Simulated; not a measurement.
**TiC (Fm-3m): test of the smearing width**

How much does the smearing width move the energy of TiC (Fm-3m)? The task is a test of the smearing width, for TiC (Fm-3m).

The COD entry's cell or inner coordinates are ideal or old and differ from later refinements, so a difference from it is no clean test against experiment.

Computed with the Python package of the program. Level of theory: DFT LDA, plane waves, PAW.

## Step 1: The system

Symmetry: Fm-3m, No. 225, cubic system. The conventional cell has a = 4.319 Å, b = 4.319 Å, c = 4.319 Å, α = 90.00°, β = 90.00°, γ = 90.00°. Ti (site symmetry m-3m) is surrounded by 6 C at 2.16 Å. Around C (site symmetry m-3m) lie 6 Ti at 2.16 Å.

No structure file is read: the coordinates are typed or built in the script.

## Step 2: The code

tic_smear.py

```python
import dft as az
from ase import Atoms
import pandas as pd

atoms = Atoms(
    ["Ti", "C"],
    scaled_positions=[
        (0.0, 0.0, 0.0),
        (0.5, 0.5, 0.5),
    ],
    cell=[
        (0.0, 2.1593, 2.1593),
        (2.1593, 0.0, 2.1593),
        (2.1593, 2.1593, 0.0),
    ],
    pbc=True,
)
tic = az.Crystal.from_ase(atoms)

setup = (
    tic.calculation()
    .functional(az.Functional.LDA)
    .kpoints(spacing=0.2)
)

rows = []
for value in [0.25, 0.15, 0.1, 0.05, 0.025]:
    report = setup.occupations("fermi_dirac", width=value).run(threads=1, backend="cpu").report
    rows.append((value, report["free_energy_ev"] / len(report["lattice"]["sites"]), report["n_iterations"], report["n_kpoints"]))

table = pd.DataFrame(rows, columns=["width (eV)", "F/atom (eV)", "iterations", "k-points"])
print(table.round(5).to_string(index=False))

for row in rows[:-1]:
    shift = 1000 * (row[1] - rows[-1][1])
    print(f"{row[0]}: {shift:+.2f} meV/atom" + ("  (within 1 meV)" if abs(shift) < 1 else ""))
```

## Step 3: Running it

Started as:

```sh
$ python tic_smear.py
```

The log of the run:

```text
DeckWarning: basis.ecutwfc = 420 eV, auto-derived from the records' recommended cutoffs: set by Ti (normal level)
 width (eV)  F/atom (eV)  iterations  k-points
      0.250  -1347.59294           6        84
      0.150  -1347.58059           6        84
      0.100  -1347.57723           6        84
      0.050  -1347.57536           6        84
      0.025  -1347.57483           6        84
0.25: -18.12 meV/atom
0.15: -5.76 meV/atom
0.1: -2.41 meV/atom
0.05: -0.53 meV/atom  (within 1 meV)
```

(Warnings from the package without file and line.)

It took 6.2 s on 1 thread of Arm Neoverse V2, shared host; peak memory 0.4 GiB.

## Step 4: The runs side by side

The 5 runs, in the order started:

| run | width (eV) | energy from run 5 (meV/atom) | the same at zero width (meV/atom) | SCF cycles | CPU time (s) |
| --- | --- | --- | --- | --- | --- |
| 1 | 0.25 | -18.12 | 2.60 | 6 | 1.5 |
| 2 | 0.15 | -5.76 | 0.32 | 6 | 0.92 |
| 3 | 0.1 | -2.41 | -0.07 | 6 | 0.9 |
| 4 | 0.05 | -0.53 | -0.10 | 6 | 0.91 |
| 5 | 0.025 | 0.00 | 0.00 | 6 | 0.91 |

Energies are free energies F = E - TS of the smeared occupations. 

## Step 5: Summary of results

| quantity | value |
| --- | --- |
| runs compared | 5 |
| last run but one, from the last | -0.53 meV/atom |
| within 5 meV/atom of the last run from | 0.1 |

In words: Going from 0.025 to 0.25 eV changes F by -18.1 meV an atom. With this scheme F falls roughly as the square of the width; the report's estimate for zero width (energy_sigma0_ev) moves by only +2.6 meV. The run is spin-unpolarised. A Fermi-Dirac width this large means warm electrons, whose thermal share enters the free energy. Of the deposited cell: the entry's cell lengths or inner coordinates differ somewhat from later room-temperature determinations. The narrowest width needs the finest mesh, so the last row is no converged reference.
